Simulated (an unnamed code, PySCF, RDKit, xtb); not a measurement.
**SnN2H3Cl: from the formula to a structure**

Only the formula SnN2H3Cl is given. Aim: find the structure of lowest free energy at 298.15 K, then its properties.

The funnel: GFN2-xTB relaxations, single points with a density functional, relaxations at r2SCAN-D4/def2-SVP, harmonic vibrations, and a last energy at a higher level. All values are calculated.

6 further runs of the same task are left out: 6 set aside as unsound or not needed.

### Step 1. Possible bonding patterns

All bonding patterns within simple valence rules are listed by program: one Lewis structure each, at most two rings and one unusual centre or charged pair. O–O, O–halogen and N–halogen bonds and N–N–N chains are not drawn. That gives 13 candidates.

| label | SMILES | spin |
| --- | --- | --- |
| c139 | [N-]=[NH+][SnH2][Cl] | singlet |
| c176 | [NH-]/[NH+]=[SnH]\[Cl] | singlet |
| c292 | [Cl][Sn-]1[NH][NH2+]1 | singlet |
| c370 | [Cl][SnH]1[NH][NH]1 | singlet |
| c521 | [N]#[Sn-]([NH3+])[Cl] | singlet |
| c589 | N/[N]=[SnH]\[Cl] | singlet |
| c625 | N[NH][Sn][Cl] | singlet |
| c638 | [NH]=[Sn]([NH2])[Cl] | singlet |
| c647 | N[NH][Sn][Cl] | triplet |
| c670 | N/[N]=[SnH]/[Cl] | singlet |
| c676 | [Cl][Sn@@H]1[N-][NH2+]1 | singlet |
| c798 | N=[N][SnH2][Cl] | singlet |
| c857 | [NH-]/[NH+]=[SnH]/[Cl] | singlet |

Candidates are built by distance geometry, with a force field where one applies, in up to four conformers (letters a to d). 4 starts with atoms placed at random are added, to find patterns that the rules miss.

### Step 2. First filter: tight binding

All 25 starts are relaxed the same way. One of them, c857a (enumerated, embedded by distance geometry and UFF), in full:

The input, start.xyz:

```xyz
7
c857a
Cl    -2.780990     3.328885     3.126186
N     -0.954804    -0.001123    -0.116705
N     -1.730975     1.032773     0.446187
Sn    -1.377670     1.645910     2.152742
H      0.030715     0.429143    -0.226133
H     -2.547558     1.357572    -0.094032
H     -0.112370     0.971029     3.116029
```

Launch:

```bash
$ xtb start.xyz --gfn 2 --opt
```

The program printed, shortened:

```text
* xtb version 6.7.1
[...]
          :  # basis functions                  31          :
[...]
          :  # electrons                        24          :
[...]
          :  Hamiltonian                  GFN2-xTB          :
[...]
          :  net charge                          0          :
          :  unpaired electrons                  0          :
[...]
   *** convergence criteria satisfied after 24 iterations ***
[...]
   *** GEOMETRY OPTIMIZATION CONVERGED AFTER 31 ITERATIONS ***
[...]
   *** convergence criteria satisfied after 3 iterations ***
[...]
         ::                     SUMMARY                     ::
         :::::::::::::::::::::::::::::::::::::::::::::::::::::
         :: total energy             -14.020032430565 Eh    ::
         :: gradient norm              0.000684532961 Eh/a0 ::
         :: HOMO-LUMO gap              0.659523418840 eV    ::
         ::.................................................::
         :: SCC energy               -14.083846687215 Eh    ::
         :: -> isotropic ES            0.007866714990 Eh    ::
         :: -> anisotropic ES          0.001694861120 Eh    ::
         :: -> anisotropic XC          0.020769577792 Eh    ::
         :: -> dispersion             -0.005315426330 Eh    ::
         :: repulsion energy           0.063814256650 Eh    ::
         :: add. restraining           0.000000000000 Eh    ::
         :: total charge               0.000000000000 e     ::
         :::::::::::::::::::::::::::::::::::::::::::::::::::::
[...]
        12        2.0000           -0.3803330             -10.3494 (HOMO)
        13        0.0000           -0.3560959              -9.6899 (LUMO)
[...]
          | TOTAL ENERGY              -14.020032430565 Eh   |
          | GRADIENT NORM               0.000684532961 Eh/α |
          | HOMO-LUMO GAP               0.659523418840 eV   |
           -------------------------------------------------
[...]
```

### Step 3. What the search left

25 of the 25 relaxations converged; 3 ended on a minimum already found. 22 distinct structures remain:

| label | start | SMILES after | spin | energy (kcal/mol) | note |
| --- | --- | --- | --- | --- | --- |
| c370a | drawn | N[NH][Sn][Cl] | singlet | 0.0 | bonds changed |
| c625b | drawn | N[NH][Sn][Cl] | singlet | 2.3 |  |
| c625c | drawn | N[NH][Sn][Cl] | singlet | 3.0 |  |
| c292a | drawn | [Cl][Sn]1[NH][NH2]1 ‡ | singlet | 6.2 |  |
| c176a | drawn | [NH][NH][SnH][Cl] ‡ | singlet | 27.4 |  |
| c857a | drawn | [NH][NH][SnH][Cl] ‡ | singlet | 31.4 |  |
| c139a | drawn | [Cl][SnH].[H][H].[N][N] ‡ | singlet | 39.1 | fell apart |
| c424 | random | [Cl][SnH].[NH][NH] ‡ | singlet | 39.2 | loosely bound |
| c798c | drawn | [Cl][SnH].[H][H].[N][N] ‡ | singlet | 39.4 | fell apart |
| c676a | drawn | [NH2][N][SnH][Cl] ‡ | singlet | 42.2 | bonds changed |
| c670a | drawn | [NH2][N][SnH][Cl] ‡ | singlet | 43.9 |  |
| c638a | drawn | [NH]=[Sn]([NH2])[Cl] | singlet | 52.7 |  |
| c647c | drawn | N[NH][Sn][Cl] | triplet | 60.6 |  |
| c647a | drawn | N[NH][Sn][Cl] | triplet | 61.5 |  |
| c798b | drawn | N=[N][SnH2][Cl] | singlet | 64.3 |  |
| c606 | random | [ClH].[NH][N][SnH] ‡ | singlet | 64.4 | fell apart |
| c426 | random | N#N.[Cl][SnH3] | singlet | 65.1 | fell apart |
| c747 | random | [ClH].[NH][N][SnH] ‡ | singlet | 65.7 | fell apart |
| c647b | drawn | N[NH][Sn][Cl] | triplet | 65.9 |  |
| c647d | drawn | N[NH][Sn][Cl] | triplet | 66.4 |  |
| c798a | drawn | N=[N][SnH2][Cl] | singlet | 73.1 |  |
| c521a | drawn | N.[N]#[Sn][Cl] | singlet | 74.2 | loosely bound |

‡ marks the bonded skeleton alone, with all bonds drawn single: no Lewis structure was assigned that passes a check against the bond lengths.

GFN2-xTB has no spin polarisation, so it can't rank spin states and is rough for open shells.

### Step 4. Single points on the low minima

A choice of the minima (the low ones first, few conformers of a pattern, up to a cap) and the lowest that fell apart get a single point at r2SCAN-D4/def2-SVP on the tight-binding geometry, and one at HF/STO-3G for comparison. The lowest singlets are also tried as triplets at the same geometry (label ending in t). Within 40 kcal/mol but not screened, among others: c625c. The first, c370a:

The input, input.yaml:

```yaml
crystal:
  periodic: [false, false, false]
  atoms:
    - symbol: Cl
      position_ang: [-2.541751, 1.776971, -1.155008]
    - symbol: "N"
      position_ang: [-1.324613, 0.313904, 1.840022]
    - symbol: N
      position_ang: [-1.044546, 1.720712, 1.778790]
    - symbol: Sn
      position_ang: [-1.585331, 3.212668, 0.469242]
    - symbol: H
      position_ang: [-0.458334, -0.201835, 1.677807]
    - symbol: H
      position_ang: [-1.941647, 0.101567, 1.059309]
    - symbol: H
      position_ang: [-0.620387, 1.954926, 2.672051]
basis:
  gaussian:
    orbitals: def2-SVP
hamiltonian:
  xc: {name: r2SCAN}
  dispersion: d4
scf:
  lower_state_search: off
output: {orbitals: {seedname: orbitals}}
```

Launch:

```bash
$ dft run input.yaml --threads 1 --pin off --max-ram 2610MiB --events-out events.jsonl --progress --plain --runs-dir runs
```

The program printed, shortened:

```text
Warning: RAYON_NUM_THREADS=1 ignored (pool sized by the plan → 1); use --threads N
Functional definition: r2SCAN
  name "r2SCAN"
[...]
1004 factors; their error is unknown
[...]
mean field -21377.16931923 eV, -785.5964825158 hartree, gradient 8.2e-6 eV, S^2 0.000000; 0 other end points of the search recorded, 0 dependent functions left out
reference -21377.16932829 eV, -785.5964828488 hartree; 28, 28 occupied and 59, 59 virtual orbitals, 1004 factors
Total energy: -21377.20942602 eV, -785.5979564131 hartree
Checks for a lower state left out: stability, starts, cluster_reference, orbital_swaps, neighbouring_geometries, increment
```

It took 5.1 s on 1 thread of AMD EPYC (Zen 3), shared host; peak memory 0.12 GiB.

Relative energies in kcal/mol, each column from its lowest structure that stays in one piece:

| label | SMILES | spin | GFN2-xTB | HF/STO-3G | r2SCAN-D4/def2-SVP |
| --- | --- | --- | --- | --- | --- |
| c370a | N[NH][Sn][Cl] | singlet | 0.0 | 0.0 | 0.0 |
| c625b | N[NH][Sn][Cl] | singlet | 2.3 | 2.4 | 3.4 |
| c292a | [Cl][Sn]1[NH][NH2]1 ‡ | singlet | 6.2 | 5.1 | 5.1 |
| c647c | N[NH][Sn][Cl] | triplet | 60.6 | 37.8 | 25.7 |
| c176a | [NH][NH][SnH][Cl] ‡ | singlet | 27.4 | 51.3 | 25.9 |
| c647a | N[NH][Sn][Cl] | triplet | 61.5 | 40.5 | 28.4 |
| c857a | [NH][NH][SnH][Cl] ‡ | singlet | 31.4 | 48.9 | 28.9 |
| c139a | [Cl][SnH].[H][H].[N][N] ‡ | singlet | 39.1 | 66.6 | 30.3 |
| c424 | [Cl][SnH].[NH][NH] ‡ | singlet | 39.2 | 86.3 | 49.4 |
| c292at | [Cl][Sn]1[NH][NH2]1 ‡ | triplet | – | – | 76.3 |

‡ marks the bonded skeleton alone, with all bonds drawn single: no Lewis structure was assigned that passes a check against the bond lengths.

### Step 5. Patterns that tight binding lost

Some ordinary bonding patterns rearranged or fell apart under GFN2-xTB. Their starts are relaxed at r2SCAN-D4/def2-SVP instead (label ending in r). The first, c139ar:

The input, input.yaml:

```yaml
crystal:
  periodic: [false, false, false]
  atoms:
    - symbol: Cl
      position_ang: [-1.318675, 3.257155, 2.903137]
    - symbol: N
      position_ang: [0.117808, 1.529914, -0.388435]
    - symbol: N
      position_ang: [-1.059746, 1.247415, -0.025237]
    - symbol: Sn
      position_ang: [-1.556130, 1.123891, 1.943911]
    - symbol: H
      position_ang: [-1.707602, 0.989741, -0.800151]
    - symbol: H
      position_ang: [-3.268398, 0.654121, 2.045888]
    - symbol: H
      position_ang: [-0.601289, -0.029353, 2.727637]
basis:
  gaussian:
    orbitals: def2-SVP
output: {orbitals: {seedname: orbitals}}
hamiltonian:
  xc: r2scan
  dispersion: d4
magnetization:
  spin_polarized: false
  initial_magnetization: 0
scf:
  lower_state_search: "off"
relax:
  f_tol: 0.01
```

Launch:

```bash
$ dft run input.yaml --threads 1 --pin off --max-ram 2610MiB --events-out events.jsonl --progress --plain --runs-dir runs
```

The program printed, shortened:

```text
Warning: RAYON_NUM_THREADS=1 ignored (pool sized by the plan → 1); use --threads N
[...]
[... 2 set-up lines as earlier in the session ...]
[...]
1004 factors; their error is unknown
[...]
mean field -21374.07367000 eV, -785.4827195052 hartree, gradient 3.3e-6 eV, S^2 0.000000; 0 other end points of the search recorded, 0 dependent functions left out
[...]
reference -21374.07368005 eV, -785.4827198743 hartree; 28, 28 occupied and 59, 59 virtual orbitals, 1004 factors
[...]
Atom 3 at    -1.550955     1.312499     2.010754 Å, force     0.000320    -0.000774     0.000650 eV/Å
Atom 4 at    -0.929093     2.039229    -0.824962 Å, force     0.000833     0.000064    -0.002327 eV/Å
Atom 5 at    -2.919682     0.273550     2.044448 Å, force     0.000817    -0.000105     0.000179 eV/Å
Atom 6 at    -0.169189     0.585008     2.728626 Å, force    -0.001061     0.000100    -0.000514 eV/Å
Dipole moment:     0.077878     0.086000    -0.358741 e Å
Checks for a lower state left out: stability, starts, cluster_reference, orbital_swaps, neighbouring_geometries, increment
```

It took 3.7 min on 1 thread of AMD EPYC (Zen 3), shared host; peak memory 0.13 GiB.

Energies at r2SCAN-D4/def2-SVP after that relaxation, from the lowest structure of the screen (which was not relaxed at this level):

| label | SMILES | spin | energy (kcal/mol) |
| --- | --- | --- | --- |
| c139ar | [N-]=[NH+][SnH2][Cl] | singlet | 57.0 |

### Step 6. Refinement at r2SCAN-D4/def2-SVP

3 candidates are relaxed at r2SCAN-D4/def2-SVP (chosen among the lowest in one piece). The first, c370a:

The input, input.yaml:

```yaml
crystal:
  periodic: [false, false, false]
  atoms:
    - symbol: Cl
      position_ang: [-2.541751, 1.776971, -1.155008]
    - symbol: "N"
      position_ang: [-1.324613, 0.313904, 1.840022]
    - symbol: "N"
      position_ang: [-1.044546, 1.720712, 1.778790]
    - symbol: Sn
      position_ang: [-1.585331, 3.212668, 0.469242]
    - symbol: H
      position_ang: [-0.458334, -0.201835, 1.677807]
    - symbol: H
      position_ang: [-1.941647, 0.101567, 1.059309]
    - symbol: H
      position_ang: [-0.620387, 1.954926, 2.672051]
basis:
  gaussian:
    orbitals: def2-SVP
hamiltonian:
  xc: {name: r2SCAN}
  dispersion: d4
scf:
  lower_state_search: off
relax:
  f_tol: 0.003
```

Launch:

```bash
$ dft run input.yaml --threads 1 --pin off --max-ram 2610MiB --events-out events.jsonl --progress --plain --runs-dir runs
```

The program printed, shortened:

```text
Warning: RAYON_NUM_THREADS=1 ignored (pool sized by the plan → 1); use --threads N
[...]
[... 2 set-up lines as earlier in the session ...]
[...]
1004 factors; their error is unknown
[...]
mean field -21377.16931795 eV, -785.5964824690 hartree, gradient 7.7e-6 eV, S^2 0.000000; 0 other end points of the search recorded, 0 dependent functions left out
[...]
reference -21377.16932701 eV, -785.5964828019 hartree; 28, 28 occupied and 59, 59 virtual orbitals, 1004 factors
[...]
Atom 3 at    -1.552297     3.229456     0.506489 Å, force     0.000074    -0.000138    -0.000209 eV/Å
Atom 4 at    -0.497751    -0.194310     1.635443 Å, force    -0.000600     0.001005     0.000964 eV/Å
Atom 5 at    -1.932211     0.196116     0.950386 Å, force    -0.000351     0.000179    -0.000130 eV/Å
Atom 6 at    -0.624720     1.965718     2.700329 Å, force    -0.000255    -0.000006    -0.000615 eV/Å
Dipole moment:     0.449602     0.189905     0.374670 e Å
Checks for a lower state left out: stability, starts, cluster_reference, orbital_swaps, neighbouring_geometries, increment
```

Wall time 54 s (1 thread of AMD EPYC (Zen 3), shared host); peak memory 0.13 GiB.

Energy change by step (eV): 0.0000, -0.0640, -0.0762, -0.0779, -0.0782, -0.0782, -0.0782, -0.0782.

After the run. Bond lengths: N2–N3 1.403 Å, Cl1–Sn4 2.433 Å, N3–Sn4 2.054 Å, N2–H5 1.026 Å, N2–H6 1.025 Å, N3–H7 1.022 Å. Angles: N2–N3–Sn4 130.7°, Cl1–Sn4–N3 90.5°, N2–N3–H7 109.7°, Sn4–N3–H7 118.6°, N3–N2–H5 109.3°, N3–N2–H6 106.6°, H5–N2–H6 105.9°.

### Step 7. The relaxed candidates

| label | spin | r2SCAN-D4/def2-SVP (kcal/mol) | r2SCAN-D4/def2-SVP, relaxed (kcal/mol) | time |
| --- | --- | --- | --- | --- |
| c370a | singlet | 0.0 | 0.0 | 54 s |
| c292a | singlet | 5.1 | 3.3 | 81 s |
| c625b | singlet | 3.4 | 3.5 | 81 s |

c370a: Bond lengths: N2–N3 1.403 Å, Cl1–Sn4 2.433 Å, N3–Sn4 2.054 Å, N2–H5 1.026 Å, N2–H6 1.025 Å, N3–H7 1.022 Å. Angles: N2–N3–Sn4 130.7°, Cl1–Sn4–N3 90.5°, N2–N3–H7 109.7°, Sn4–N3–H7 118.6°, N3–N2–H5 109.3°, N3–N2–H6 106.6°, H5–N2–H6 105.9°.

c292a: Bond lengths: N2–N3 1.449 Å, Cl1–Sn4 2.455 Å, N2–Sn4 2.155 Å, N2–H5 1.025 Å, N3–H6 1.022 Å, N3–H7 1.025 Å. Angles: N3–N2–Sn4 77.2°, Cl1–Sn4–N2 93.2°, N2–N3–H6 112.4°, N2–N3–H7 115.8°, N3–N2–H5 108.2°, Sn4–N2–H5 117.8°, H6–N3–H7 111.3°.

c625b: Bond lengths: N2–N3 1.408 Å, Cl1–Sn4 2.415 Å, N3–Sn4 2.052 Å, N2–H5 1.025 Å, N2–H6 1.021 Å, N3–H7 1.023 Å. Angles: N2–N3–Sn4 131.1°, Cl1–Sn4–N3 90.2°, N2–N3–H7 110.4°, Sn4–N3–H7 117.8°, N3–N2–H5 109.8°, N3–N2–H6 109.0°, H5–N2–H6 106.3°.

### Step 8. Harmonic analysis of the finalists

The lowest few in one piece go on as finalists. Harmonic vibrations at r2SCAN-D4/def2-SVP test each finalist and give the zero-point energy and the thermal terms. The first, c370a:

The input, input.yaml:

```yaml
crystal:
  periodic: [false, false, false]
  atoms:
    - {symbol: Cl, position_ang: [-2.522999, 1.610993, -1.029118]}
    - {symbol: "N", position_ang: [-1.353563, 0.352466, 1.781772]}
    - {symbol: "N", position_ang: [-1.033067, 1.718474, 1.796912]}
    - {symbol: Sn, position_ang: [-1.552297, 3.229456, 0.506489]}
    - {symbol: H, position_ang: [-0.497751, -0.194310, 1.635443]}
    - {symbol: H, position_ang: [-1.932211, 0.196116, 0.950386]}
    - {symbol: H, position_ang: [-0.624720, 1.965718, 2.700329]}
basis:
  gaussian:
    orbitals: def2-SVP
hamiltonian:
  xc: r2scan
  dispersion: d4
scf:
  lower_state_search: off
phonons: {}
```

Launch:

```bash
$ dft run input.yaml --threads 1 --pin off --max-ram 2610MiB --events-out events.jsonl --progress --plain --runs-dir runs
```

The program printed, shortened:

```text
Warning: RAYON_NUM_THREADS=1 ignored (pool sized by the plan → 1); use --threads N
[... 2 set-up lines as earlier in the session ...]
[...]
1004 factors; their error is unknown
[...]
mean field -21377.24699249 eV, -785.5993369555 hartree, gradient 5.3e-6 eV, S^2 0.000000; 0 other end points of the search recorded, 0 dependent functions left out
[...]
reference -21377.24700164 eV, -785.5993372918 hartree; 28, 28 occupied and 59, 59 virtual orbitals, 1004 factors
[...]
Atom 5 at    -1.932211     0.196116     0.950386 Å, force    -0.000293     0.000088    -0.000194 eV/Å
Atom 6 at    -0.624720     1.965718     2.700329 Å, force    -0.000233    -0.000032    -0.000590 eV/Å
Dipole moment:     0.449603     0.189904     0.374669 e Å
Vibrations: 146.74 198.81 257.01 305.64 338.58 528.10 532.56 932.06 1176.19 1250.09 1450.90 1656.36 3404.71 3499.96 3522.11 cm⁻¹, zero-point energy 1.190238 eV
Checks for a lower state left out: stability, starts, cluster_reference, orbital_swaps, neighbouring_geometries, increment
```

It took 4.2 min on 1 thread of AMD EPYC (Zen 3), shared host; peak memory 0.14 GiB.

### Step 9. Thermal terms of the finalists

At 298.15 K and 1 atm, ideal gas, rigid rotor and harmonic oscillator:

| label | SMILES | spin | point group | lowest mode (cm⁻¹) | zero-point (kcal/mol) | G − E (kcal/mol) |
| --- | --- | --- | --- | --- | --- | --- |
| c370a | N[NH][Sn][Cl] | singlet | C1 | 147 | 27.4 | 7.5 |
| c292a | [Cl][Sn]1[NH][NH2]1 ‡ | singlet | C1 | 126 | 27.1 | 7.2 |
| c625b | N[NH][Sn][Cl] | singlet | C1 | 92 | 27.1 | 6.7 |

Chiral structures get −RT ln 2 for their mirror image.

‡ marks the bonded skeleton alone, with all bonds drawn single: no Lewis structure was assigned that passes a check against the bond lengths.

### Step 10. The final energy

Single points at CCSD(T)/def2-SVP + MP2/def2-TZVPP - MP2/def2-SVP on the refined geometries decide the order.

c370a, CCSD(T)/def2-SVP:

The input, input.yaml:

```yaml
crystal:
  periodic: [false, false, false]
  atoms:
    - {symbol: Cl, position_ang: [-2.522999, 1.610993, -1.029118]}
    - {symbol: N, position_ang: [-1.353563, 0.352466, 1.781772]}
    - {symbol: N, position_ang: [-1.033067, 1.718474, 1.796912]}
    - {symbol: Sn, position_ang: [-1.552297, 3.229456, 0.506489]}
    - {symbol: H, position_ang: [-0.497751, -0.194310, 1.635443]}
    - {symbol: H, position_ang: [-1.932211, 0.196116, 0.950386]}
    - {symbol: H, position_ang: [-0.624720, 1.965718, 2.700329]}
basis:
  gaussian: {orbitals: def2-SVP}
correlation: {method: ccsd_t, frozen_orbitals: {"N": 1, H: 0, Sn: 4, Cl: 5}}
```

Launch:

```bash
$ dft run input.yaml --threads 1 --pin off --max-ram 2610MiB --events-out events.jsonl --progress --plain --runs-dir runs
```

The program printed, shortened:

```text
Warning: RAYON_NUM_THREADS=1 ignored (pool sized by the plan → 1); use --threads N
Functional definition: HF
  name "HF"
[...]
944 factors; integrals over basis functions are off by at most 1.2e-3 eV
[...]
mean field -21314.08615095 eV, -783.2782188408 hartree, gradient 4.8e-6 eV, S^2 0.000000; 0 other end points of the search recorded, 0 dependent functions left out
11 core orbitals not correlated: weight in the atoms' cores, before any rotation towards them, 1.000 or more for the frozen orbitals, at most 0.000 for the correlated occupied ones
reference -21314.08615095 eV, -783.2782188408 hartree; 17, 17 occupied and 59, 59 virtual orbitals, 944 factors
second order -15.47901867 eV of doubles, -0.00000000 eV of singles
cycle   1  -15.92340054 eV  change   -4.4e-1 eV  update   1.2e-1
[...]
cycle  11  -16.49249052 eV  change    1.2e-5 eV  update   2.8e-5
perturbative correction -0.53120558 eV, -0.0195214450 hartree
Total energy: -21331.10984705 eV, -783.9038281335 hartree
```

Run time: 25 s. Hardware: 1 thread of AMD EPYC (Zen 3), shared host; peak memory 0.32 GiB.

### Step 11. c370a at MP2/def2-TZVPP

The input, input.yaml:

```yaml
crystal:
  periodic: [false, false, false]
  atoms:
    - {symbol: Cl, position_ang: [-2.522999, 1.610993, -1.029118]}
    - {symbol: "N", position_ang: [-1.353563, 0.352466, 1.781772]}
    - {symbol: N, position_ang: [-1.033067, 1.718474, 1.796912]}
    - {symbol: Sn, position_ang: [-1.552297, 3.229456, 0.506489]}
    - {symbol: H, position_ang: [-0.497751, -0.194310, 1.635443]}
    - {symbol: H, position_ang: [-1.932211, 0.196116, 0.950386]}
    - {symbol: H, position_ang: [-0.624720, 1.965718, 2.700329]}
basis:
  gaussian: {orbitals: def2-TZVPP}
correlation: {method: mp2, frozen_orbitals: {"N": 1, H: 0, Sn: 4, Cl: 5}}
```

Launch:

```bash
$ dft run input.yaml --threads 1 --pin off --max-ram 2610MiB --events-out events.jsonl --progress --plain --runs-dir runs
```

The program printed, shortened:

```text
Warning: RAYON_NUM_THREADS=1 ignored (pool sized by the plan → 1); use --threads N
[... 2 set-up lines as earlier in the session ...]
[...]
1349 factors; integrals over basis functions are off by at most 9.3e-4 eV
[...]
mean field -21322.27344044 eV, -783.5790961802 hartree, gradient 2.3e-6 eV, S^2 0.000000; 0 other end points of the search recorded, 0 dependent functions left out
11 core orbitals not correlated: weight in the atoms' cores, before any rotation towards them, 1.000 or more for the frozen orbitals, at most 0.000 for the correlated occupied ones
reference -21322.27344044 eV, -783.5790961802 hartree; 17, 17 occupied and 168, 168 virtual orbitals, 1349 factors
second order -25.25953897 eV of doubles, -0.00000000 eV of singles
Total energy: -21347.53297941 eV, -784.5073671159 hartree
```

Wall time 19 s (1 thread of AMD EPYC (Zen 3), shared host); peak memory 0.41 GiB.

(Continued in part 2 of 2.)
